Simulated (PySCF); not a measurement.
**TMS (C4H12Si): NMR shifts in solvents**


Computed with PySCF 2.14.0, with density-fitted response routines of our own, on a single molecule, in the gas phase or a continuum. Atoms count from 0, in the outputs and in this text.

### Step 1. The starting structure

17 atoms, charge 0, multiplicity 1; geometry from: GFN2-xTB.

Bonds of the start (Å): C0–Si1 1.91, Si1–C2 1.91, Si1–C3 1.91, Si1–C4 1.91, C0–H5 1.09, C0–H6 1.09, C0–H7 1.09, C2–H8 1.09, C2–H9 1.09, C2–H10 1.09, C3–H11 1.09, C3–H12 1.09, C3–H13 1.09, C4–H14 1.09, C4–H15 1.09, C4–H16 1.09.

### Step 2. Shielding tensors: BLYP/pcSseg-1 in dichloromethane

Job settings and geometry (Å):

```
{"job": {"kind": "nmr", "xc": "BLYP", "basis": "pcSseg-1", "solvent": "dichloromethane", "pop": false}, "charge": 0, "multiplicity": 1}
C     -0.406572    -1.213421    -1.419378
Si    -0.001168    -0.000673    -0.001754
C      0.008130     1.785545    -0.675355
C     -1.319794    -0.154927     1.370252
C      1.716091    -0.415535     0.721562
H     -1.379676    -1.003559    -1.853159
H     -0.418731    -2.241638    -1.070248
H      0.327027    -1.147965    -2.217335
H      0.242457     2.501867     0.106393
H     -0.958122     2.057909    -1.089187
H      0.746490     1.907664    -1.462097
H     -2.312057     0.075313     0.994143
H     -1.350945    -1.160472     1.779082
H     -1.116988     0.525824     2.191677
H      1.746276    -1.426357     1.117085
H      2.493128    -0.336762    -0.032799
H      1.977455     0.259220     1.531210
```

Method: GIAO BLYP/pcSseg-1 NMR shielding, non-relativistic, IEF-PCM dichloromethane.

On the command line:

```
$ OMP_NUM_THREADS=1 python probes_run.py task.json out
```

One launch serves the whole session: the jobs run in the order shown.

The program printed:

```text
coarse grid: 13408 points
cycle   1  E = -448.7904216258  dE = -7.087e-03  |g| = 8.896e-01  |ddm| = 3.534e+00
cycle   2  E = -448.5235849745  dE =  2.668e-01  |g| = 1.298e+00  |ddm| = 1.915e+00
cycle   3  E = -448.9943581295  dE = -4.708e-01  |g| = 3.309e-02  |ddm| = 1.273e+00
cycle   4  E = -448.9946009657  dE = -2.428e-04  |g| = 1.993e-02  |ddm| = 7.030e-02
cycle   5  E = -448.9947208178  dE = -1.199e-04  |g| = 1.160e-03  |ddm| = 2.684e-02
cycle   6  E = -448.9947209239  dE = -1.060e-07  |g| = 2.595e-04  |ddm| = 8.999e-04
final grid: 121224 points
cycle   7  E = -449.0396468979  dE = -2.834e-05  |g| = 1.090e-02  |ddm| = 2.428e-02
cycle   8  E = -449.0396072132  dE =  3.968e-05  |g| = 1.642e-02  |ddm| = 2.295e-02
cycle   9  E = -449.0396771993  dE = -6.999e-05  |g| = 5.914e-04  |ddm| = 1.391e-02
cycle  10  E = -449.0396772530  dE = -5.369e-08  |g| = 1.206e-04  |ddm| = 6.631e-04
cycle  11  E = -449.0396772570  dE = -4.047e-09  |g| = 3.036e-05  |ddm| = 1.956e-04
cycle  12  E = -449.0396772572  dE = -2.141e-10  |g| = 1.356e-05  |ddm| = 3.819e-05
converged SCF energy = -449.0396772572

GIAO shielding tensors (ppm)
atom      isotropic    diamagn.    paramagn.     s11        s22        s33       span
  0 C      178.835     252.238     -73.403    175.071    175.163    186.271     11.200
  1 Si     318.712     881.397    -562.685    318.391    318.693    319.053      0.662
  2 C      178.801     252.252     -73.450    175.009    175.125    186.270     11.262
  3 C      178.807     252.236     -73.429    175.042    175.089    186.289     11.246
  4 C      178.805     252.243     -73.438    175.000    175.128    186.286     11.286
  5 H       31.782      31.663       0.119     27.880     29.395     38.070     10.190
  6 H       31.780      31.660       0.120     27.876     29.388     38.076     10.200
  7 H       31.783      31.668       0.115     27.883     29.398     38.066     10.183
  8 H       31.787      31.685       0.102     27.888     29.402     38.070     10.182
  9 H       31.784      31.675       0.110     27.889     29.393     38.071     10.182
 10 H       31.788      31.680       0.107     27.890     29.400     38.073     10.182
 11 H       31.787      31.673       0.114     27.886     29.393     38.081     10.195
 12 H       31.784      31.671       0.113     27.885     29.391     38.076     10.191
 13 H       31.784      31.681       0.103     27.890     29.404     38.059     10.169
 14 H       31.786      31.678       0.107     27.891     29.392     38.074     10.183
 15 H       31.786      31.677       0.109     27.887     29.396     38.077     10.190
 16 H       31.788      31.687       0.101     27.891     29.405     38.067     10.176
```

Run time: 11 s. Hardware: 1 thread, shared host.

The references, computed at this level on geometries of the same kind, shield at (ppm): ¹H TMS 31.79, ¹³C TMS 178.8, ²⁹Si TMS 318.7. Their shielding less the atom's gives the shift. The references are single molecules in the same continuum. This molecule is itself the reference for ¹³C, ¹H, ²⁹Si, where its shift is zero by definition. Atoms listed in one row are averaged.

```tsv
atoms	environment	σ (ppm)	δ (ppm)
C0, C2, C3, C4	methyl carbon bonded to Si	178.8	0.0
H5, H6, H7, H8, H9 and 7 more	hydrogen on a methyl carbon bonded to Si	31.78	0.00
Si1	silicon bonded to 4 C	318.7	0.0
```

### Step 3. Shielding tensors: BP86/pcSseg-1 in dichloromethane

Same as in step 2 but for these lines:

```diff
@@ -1,2 +1,2 @@
-{"job": {"kind": "nmr", "xc": "BLYP", "basis": "pcSseg-1", "solvent": "dichloromethane", "pop": false}, "charge": 0, "multiplicity": 1}
+{"job": {"kind": "nmr", "xc": "BP86", "basis": "pcSseg-1", "solvent": "dichloromethane", "pop": false}, "charge": 0, "multiplicity": 1}
 C     -0.406572    -1.213421    -1.419378
```

Level: GIAO BP86/pcSseg-1 NMR shielding, non-relativistic, IEF-PCM dichloromethane.

The program printed:

```text
coarse grid: 13408 points
cycle   1  E = -448.9640547234  dE = -2.572e-02  |g| = 8.232e-01  |ddm| = 3.519e+00
cycle   2  E = -448.7639906009  dE =  2.001e-01  |g| = 1.170e+00  |ddm| = 1.660e+00
cycle   3  E = -449.1404579116  dE = -3.765e-01  |g| = 2.358e-02  |ddm| = 1.062e+00
cycle   4  E = -449.1405783714  dE = -1.205e-04  |g| = 1.381e-02  |ddm| = 4.616e-02
cycle   5  E = -449.1406359155  dE = -5.754e-05  |g| = 9.046e-04  |ddm| = 1.860e-02
cycle   6  E = -449.1406359639  dE = -4.839e-08  |g| = 2.543e-04  |ddm| = 5.713e-04
final grid: 121224 points
cycle   7  E = -449.1803933934  dE = -3.754e-05  |g| = 6.378e-03  |ddm| = 2.368e-02
cycle   8  E = -449.1803808370  dE =  1.256e-05  |g| = 9.186e-03  |ddm| = 1.237e-02
cycle   9  E = -449.1804032356  dE = -2.240e-05  |g| = 4.223e-04  |ddm| = 7.409e-03
cycle  10  E = -449.1804032253  dE =  1.036e-08  |g| = 8.269e-05  |ddm| = 3.258e-04
cycle  11  E = -449.1804032269  dE = -1.614e-09  |g| = 2.826e-05  |ddm| = 1.313e-04
cycle  12  E = -449.1804032271  dE = -2.019e-10  |g| = 9.643e-06  |ddm| = 3.152e-05
converged SCF energy = -449.1804032271

GIAO shielding tensors (ppm)
atom      isotropic    diamagn.    paramagn.     s11        s22        s33       span
  0 C      183.131     254.266     -71.135    179.612    179.697    190.083     10.472
  1 Si     329.594     881.898    -552.304    329.270    329.575    329.936      0.666
  2 C      183.097     254.277     -71.180    179.550    179.663    190.078     10.528
  3 C      183.102     254.263     -71.161    179.580    179.628    190.098     10.517
  4 C      183.101     254.271     -71.170    179.543    179.665    190.096     10.553
  5 H       31.683      31.672       0.012     27.581     29.205     38.264     10.682
  6 H       31.681      31.668       0.013     27.577     29.198     38.269     10.692
  7 H       31.684      31.676       0.008     27.584     29.208     38.259     10.675
  8 H       31.688      31.692      -0.004     27.589     29.213     38.263     10.674
  9 H       31.686      31.683       0.003     27.590     29.204     38.264     10.674
 10 H       31.689      31.688       0.001     27.591     29.210     38.266     10.675
 11 H       31.688      31.681       0.007     27.587     29.203     38.274     10.687
 12 H       31.685      31.679       0.006     27.586     29.201     38.269     10.683
 13 H       31.686      31.690      -0.004     27.591     29.214     38.251     10.661
 14 H       31.687      31.686       0.001     27.592     29.202     38.267     10.675
 15 H       31.688      31.686       0.002     27.587     29.206     38.270     10.682
 16 H       31.689      31.695      -0.006     27.592     29.215     38.260     10.668
```

Run time: 10 s. Hardware: 1 thread, shared host.

This run: δ C0 0.0, Si1 0.0, H5 0.00 ppm (means over like atoms).

### Step 4. Shielding tensors: OPBE/pcSseg-1 in dichloromethane

Same as in step 3 but for these lines:

```diff
@@ -1,2 +1,2 @@
-{"job": {"kind": "nmr", "xc": "BP86", "basis": "pcSseg-1", "solvent": "dichloromethane", "pop": false}, "charge": 0, "multiplicity": 1}
+{"job": {"kind": "nmr", "xc": "OPBE", "basis": "pcSseg-1", "solvent": "dichloromethane", "pop": false}, "charge": 0, "multiplicity": 1}
 C     -0.406572    -1.213421    -1.419378
```

With the program's defaults for keys left out, this is: GIAO OPBE/pcSseg-1 NMR shielding, non-relativistic, IEF-PCM dichloromethane.

The program printed:

```text
coarse grid: 13408 points
cycle   1  E = -448.8880979325  dE = -8.043e-02  |g| = 7.328e-01  |ddm| = 3.500e+00
cycle   2  E = -448.7498016768  dE =  1.383e-01  |g| = 1.012e+00  |ddm| = 1.607e+00
cycle   3  E = -449.0346608635  dE = -2.849e-01  |g| = 1.802e-02  |ddm| = 9.854e-01
cycle   4  E = -449.0347116473  dE = -5.078e-05  |g| = 1.187e-02  |ddm| = 3.335e-02
cycle   5  E = -449.0347540877  dE = -4.244e-05  |g| = 1.811e-03  |ddm| = 1.689e-02
cycle   6  E = -449.0347546683  dE = -5.806e-07  |g| = 3.048e-04  |ddm| = 2.250e-03
final grid: 121224 points
cycle   7  E = -449.0488572433  dE = -1.311e-04  |g| = 1.182e-02  |ddm| = 4.485e-02
cycle   8  E = -449.0488317481  dE =  2.550e-05  |g| = 1.463e-02  |ddm| = 2.257e-02
cycle   9  E = -449.0488874709  dE = -5.572e-05  |g| = 1.393e-03  |ddm| = 1.309e-02
cycle  10  E = -449.0488877539  dE = -2.830e-07  |g| = 8.614e-05  |ddm| = 8.976e-04
cycle  11  E = -449.0488877544  dE = -4.867e-10  |g| = 5.953e-05  |ddm| = 1.355e-04
cycle  12  E = -449.0488877554  dE = -9.811e-10  |g| = 7.466e-06  |ddm| = 6.267e-05
converged SCF energy = -449.0488877554

GIAO shielding tensors (ppm)
atom      isotropic    diamagn.    paramagn.     s11        s22        s33       span
  0 C      188.295     255.006     -66.711    185.166    185.244    194.474      9.308
  1 Si     356.304     881.764    -525.459    355.987    356.287    356.640      0.653
  2 C      188.264     255.016     -66.752    185.112    185.210    194.470      9.358
  3 C      188.269     255.003     -66.734    185.142    185.176    194.488      9.346
  4 C      188.268     255.010     -66.741    185.105    185.214    194.486      9.381
  5 H       31.645      31.689      -0.043     27.427     29.074     38.436     11.009
  6 H       31.643      31.686      -0.042     27.423     29.067     38.440     11.017
  7 H       31.646      31.693      -0.046     27.430     29.077     38.431     11.002
  8 H       31.650      31.708      -0.058     27.434     29.081     38.435     11.001
  9 H       31.648      31.700      -0.052     27.436     29.072     38.436     11.000
 10 H       31.651      31.705      -0.054     27.437     29.079     38.438     11.001
 11 H       31.650      31.698      -0.048     27.433     29.071     38.446     11.013
 12 H       31.648      31.697      -0.049     27.432     29.070     38.441     11.009
 13 H       31.647      31.705      -0.058     27.436     29.083     38.423     10.988
 14 H       31.649      31.703      -0.054     27.438     29.071     38.439     11.001
 15 H       31.650      31.703      -0.053     27.433     29.075     38.442     11.008
 16 H       31.651      31.711      -0.060     27.437     29.084     38.432     10.995
```

Run time: 10 s. Hardware: 1 thread, shared host.

This run: δ C0 0.0, Si1 0.0, H5 0.00 ppm (means over like atoms).

### Step 5. Nuclear shieldings: KT2/pcSseg-1 in dichloromethane

Same as in step 4 but for these lines:

```diff
@@ -1,2 +1,2 @@
-{"job": {"kind": "nmr", "xc": "OPBE", "basis": "pcSseg-1", "solvent": "dichloromethane", "pop": false}, "charge": 0, "multiplicity": 1}
+{"job": {"kind": "nmr", "xc": "KT2", "basis": "pcSseg-1", "solvent": "dichloromethane", "pop": false}, "charge": 0, "multiplicity": 1}
 C     -0.406572    -1.213421    -1.419378
```

With the program's defaults for keys left out, this is: GIAO KT2/pcSseg-1 NMR shielding, non-relativistic, IEF-PCM dichloromethane.

The program printed:

```text
coarse grid: 13408 points
cycle   1  E = -454.2819834720  dE = -2.147e-02  |g| = 7.246e-01  |ddm| = 3.504e+00
cycle   2  E = -454.1468098650  dE =  1.352e-01  |g| = 9.926e-01  |ddm| = 1.542e+00
cycle   3  E = -454.4275628021  dE = -2.808e-01  |g| = 2.453e-02  |ddm| = 9.478e-01
cycle   4  E = -454.4276421552  dE = -7.935e-05  |g| = 7.392e-03  |ddm| = 3.097e-02
cycle   5  E = -454.4276561052  dE = -1.395e-05  |g| = 3.582e-03  |ddm| = 1.430e-02
cycle   6  E = -454.4276593552  dE = -3.250e-06  |g| = 2.069e-04  |ddm| = 4.696e-03
final grid: 121224 points
cycle   7  E = -454.4493874990  dE = -1.184e-04  |g| = 1.797e-02  |ddm| = 3.182e-02
cycle   8  E = -454.4493314133  dE =  5.609e-05  |g| = 2.211e-02  |ddm| = 2.955e-02
cycle   9  E = -454.4494503962  dE = -1.190e-04  |g| = 1.912e-03  |ddm| = 1.845e-02
cycle  10  E = -454.4494511847  dE = -7.885e-07  |g| = 2.588e-04  |ddm| = 1.640e-03
cycle  11  E = -454.4494512047  dE = -1.996e-08  |g| = 4.501e-05  |ddm| = 4.174e-04
cycle  12  E = -454.4494512053  dE = -6.264e-10  |g| = 5.564e-06  |ddm| = 5.751e-05
converged SCF energy = -454.4494512053

GIAO shielding tensors (ppm)
atom      isotropic    diamagn.    paramagn.     s11        s22        s33       span
  0 C      186.357     254.622     -68.265    182.838    182.922    193.312     10.474
  1 Si     357.224     884.054    -526.830    356.917    357.208    357.548      0.631
  2 C      186.324     254.633     -68.309    182.777    182.889    193.307     10.530
  3 C      186.329     254.619     -68.290    182.805    182.856    193.326     10.520
  4 C      186.329     254.628     -68.299    182.770    182.891    193.325     10.555
  5 H       31.597      31.671      -0.074     27.416     29.050     38.326     10.910
  6 H       31.595      31.668      -0.073     27.411     29.043     38.331     10.920
  7 H       31.598      31.676      -0.078     27.419     29.053     38.321     10.902
  8 H       31.602      31.692      -0.089     27.424     29.057     38.325     10.901
  9 H       31.600      31.682      -0.083     27.425     29.048     38.326     10.901
 10 H       31.603      31.688      -0.085     27.426     29.055     38.328     10.902
 11 H       31.602      31.681      -0.079     27.422     29.047     38.336     10.914
 12 H       31.599      31.678      -0.079     27.420     29.046     38.331     10.910
 13 H       31.600      31.689      -0.089     27.426     29.059     38.314     10.888
 14 H       31.601      31.686      -0.085     27.427     29.047     38.329     10.902
 15 H       31.602      31.685      -0.084     27.422     29.051     38.332     10.910
 16 H       31.603      31.695      -0.091     27.428     29.060     38.323     10.895
```

Wall time 10 s (1 thread, shared host).

Key values: δ C0 0.0, Si1 0.0, H5 0.00 ppm (means over like atoms).

### Step 6. NMR shieldings: KT3/pcSseg-1 in dichloromethane

Same as in step 5 but for these lines:

```diff
@@ -1,2 +1,2 @@
-{"job": {"kind": "nmr", "xc": "KT2", "basis": "pcSseg-1", "solvent": "dichloromethane", "pop": false}, "charge": 0, "multiplicity": 1}
+{"job": {"kind": "nmr", "xc": "KT3", "basis": "pcSseg-1", "solvent": "dichloromethane", "pop": false}, "charge": 0, "multiplicity": 1}
 C     -0.406572    -1.213421    -1.419378
```

With the program's defaults for keys left out, this is: GIAO KT3/pcSseg-1 NMR shielding, non-relativistic, IEF-PCM dichloromethane.

The program printed:

```text
coarse grid: 13408 points
cycle   1  E = -453.8901011811  dE = -4.563e-02  |g| = 7.453e-01  |ddm| = 3.513e+00
cycle   2  E = -453.7465168704  dE =  1.436e-01  |g| = 1.018e+00  |ddm| = 1.671e+00
cycle   3  E = -454.0444175814  dE = -2.979e-01  |g| = 2.609e-02  |ddm| = 1.036e+00
cycle   4  E = -454.0445195994  dE = -1.020e-04  |g| = 1.030e-02  |ddm| = 3.877e-02
cycle   5  E = -454.0445505448  dE = -3.095e-05  |g| = 3.541e-03  |ddm| = 1.797e-02
cycle   6  E = -454.0445533780  dE = -2.833e-06  |g| = 1.682e-04  |ddm| = 4.534e-03
final grid: 121224 points
cycle   7  E = -454.0607113990  dE = -1.452e-04  |g| = 1.115e-02  |ddm| = 3.262e-02
cycle   8  E = -454.0607102679  dE =  1.131e-06  |g| = 8.315e-03  |ddm| = 1.329e-02
cycle   9  E = -454.0607216245  dE = -1.136e-05  |g| = 2.029e-03  |ddm| = 8.695e-03
cycle  10  E = -454.0607227445  dE = -1.120e-06  |g| = 2.157e-04  |ddm| = 1.842e-03
cycle  11  E = -454.0607227573  dE = -1.280e-08  |g| = 5.766e-05  |ddm| = 3.462e-04
cycle  12  E = -454.0607227583  dE = -9.953e-10  |g| = 8.786e-06  |ddm| = 7.085e-05
converged SCF energy = -454.0607227583

GIAO shielding tensors (ppm)
atom      isotropic    diamagn.    paramagn.     s11        s22        s33       span
  0 C      185.442     253.796     -68.354    182.164    182.246    191.916      9.752
  1 Si     361.462     883.170    -521.708    361.161    361.445    361.780      0.619
  2 C      185.413     253.808     -68.395    182.110    182.214    191.915      9.805
  3 C      185.417     253.793     -68.376    182.140    182.180    191.932      9.793
  4 C      185.417     253.801     -68.384    182.103    182.217    191.930      9.828
  5 H       31.739      31.809      -0.070     27.672     29.238     38.306     10.634
  6 H       31.737      31.806      -0.070     27.668     29.231     38.311     10.643
  7 H       31.739      31.814      -0.074     27.675     29.241     38.302     10.627
  8 H       31.744      31.830      -0.086     27.680     29.245     38.306     10.626
  9 H       31.741      31.821      -0.079     27.681     29.236     38.307     10.626
 10 H       31.745      31.826      -0.081     27.682     29.243     38.309     10.627
 11 H       31.744      31.819      -0.075     27.678     29.236     38.317     10.638
 12 H       31.741      31.817      -0.076     27.677     29.234     38.312     10.635
 13 H       31.741      31.827      -0.086     27.681     29.247     38.295     10.613
 14 H       31.743      31.824      -0.082     27.683     29.235     38.310     10.627
 15 H       31.743      31.824      -0.080     27.679     29.239     38.313     10.634
 16 H       31.745      31.833      -0.088     27.683     29.248     38.303     10.620
```

It took 10 s on 1 thread, shared host.

This run: δ C0 0.0, Si1 0.0, H5 0.00 ppm (means over like atoms).

### Step 7. Shielding tensors: B97-D/pcSseg-1 in dichloromethane

Same as in step 6 but for these lines:

```diff
@@ -1,2 +1,2 @@
-{"job": {"kind": "nmr", "xc": "KT3", "basis": "pcSseg-1", "solvent": "dichloromethane", "pop": false}, "charge": 0, "multiplicity": 1}
+{"job": {"kind": "nmr", "xc": "B97-D", "basis": "pcSseg-1", "solvent": "dichloromethane", "pop": false}, "charge": 0, "multiplicity": 1}
 C     -0.406572    -1.213421    -1.419378
```

Level: GIAO B97-D/pcSseg-1 NMR shielding, non-relativistic, IEF-PCM dichloromethane.

The program printed:

```text
coarse grid: 13408 points
cycle   1  E = -448.8394394651  dE = -5.207e-02  |g| = 7.770e-01  |ddm| = 3.524e+00
cycle   2  E = -448.6752882706  dE =  1.642e-01  |g| = 1.081e+00  |ddm| = 1.636e+00
cycle   3  E = -449.0013189570  dE = -3.260e-01  |g| = 2.477e-02  |ddm| = 1.030e+00
cycle   4  E = -449.0014359918  dE = -1.170e-04  |g| = 1.585e-02  |ddm| = 5.295e-02
cycle   5  E = -449.0015139039  dE = -7.791e-05  |g| = 1.852e-03  |ddm| = 2.210e-02
cycle   6  E = -449.0015141117  dE = -2.078e-07  |g| = 1.439e-04  |ddm| = 8.884e-04
final grid: 121224 points
cycle   7  E = -449.0237611884  dE = -6.445e-05  |g| = 9.702e-03  |ddm| = 2.870e-02
cycle   8  E = -449.0237423977  dE =  1.879e-05  |g| = 1.233e-02  |ddm| = 1.611e-02
cycle   9  E = -449.0237796989  dE = -3.730e-05  |g| = 1.027e-03  |ddm| = 1.023e-02
cycle  10  E = -449.0237799139  dE = -2.151e-07  |g| = 1.008e-04  |ddm| = 7.891e-04
cycle  11  E = -449.0237799157  dE = -1.821e-09  |g| = 4.452e-05  |ddm| = 1.776e-04
cycle  12  E = -449.0237799163  dE = -5.815e-10  |g| = 9.308e-06  |ddm| = 5.462e-05
converged SCF energy = -449.0237799163

GIAO shielding tensors (ppm)
atom      isotropic    diamagn.    paramagn.     s11        s22        s33       span
  0 C      182.538     253.550     -71.012    179.268    179.352    188.995      9.727
  1 Si     342.935     881.967    -539.032    342.630    342.914    343.262      0.632
  2 C      182.506     253.563     -71.056    179.210    179.318    188.992      9.782
  3 C      182.511     253.548     -71.037    179.239    179.284    189.010      9.771
  4 C      182.510     253.555     -71.045    179.202    179.321    189.008      9.806
  5 H       31.829      31.804       0.026     27.841     29.394     38.253     10.412
  6 H       31.827      31.801       0.027     27.836     29.388     38.258     10.422
  7 H       31.830      31.808       0.022     27.844     29.398     38.249     10.405
  8 H       31.834      31.825       0.009     27.848     29.402     38.252     10.404
  9 H       31.832      31.815       0.017     27.849     29.393     38.253     10.404
 10 H       31.835      31.820       0.014     27.850     29.399     38.255     10.405
 11 H       31.834      31.813       0.021     27.847     29.392     38.263     10.416
 12 H       31.831      31.811       0.020     27.845     29.390     38.258     10.413
 13 H       31.831      31.822       0.010     27.850     29.404     38.241     10.391
 14 H       31.833      31.818       0.015     27.851     29.392     38.256     10.405
 15 H       31.834      31.818       0.016     27.847     29.396     38.259     10.412
 16 H       31.835      31.828       0.007     27.851     29.405     38.250     10.398
```

Run time: 10 s. Hardware: 1 thread, shared host.

This run: δ C0 0.0, Si1 0.0, H5 0.00 ppm (means over like atoms).

[end of part 1 of 2]
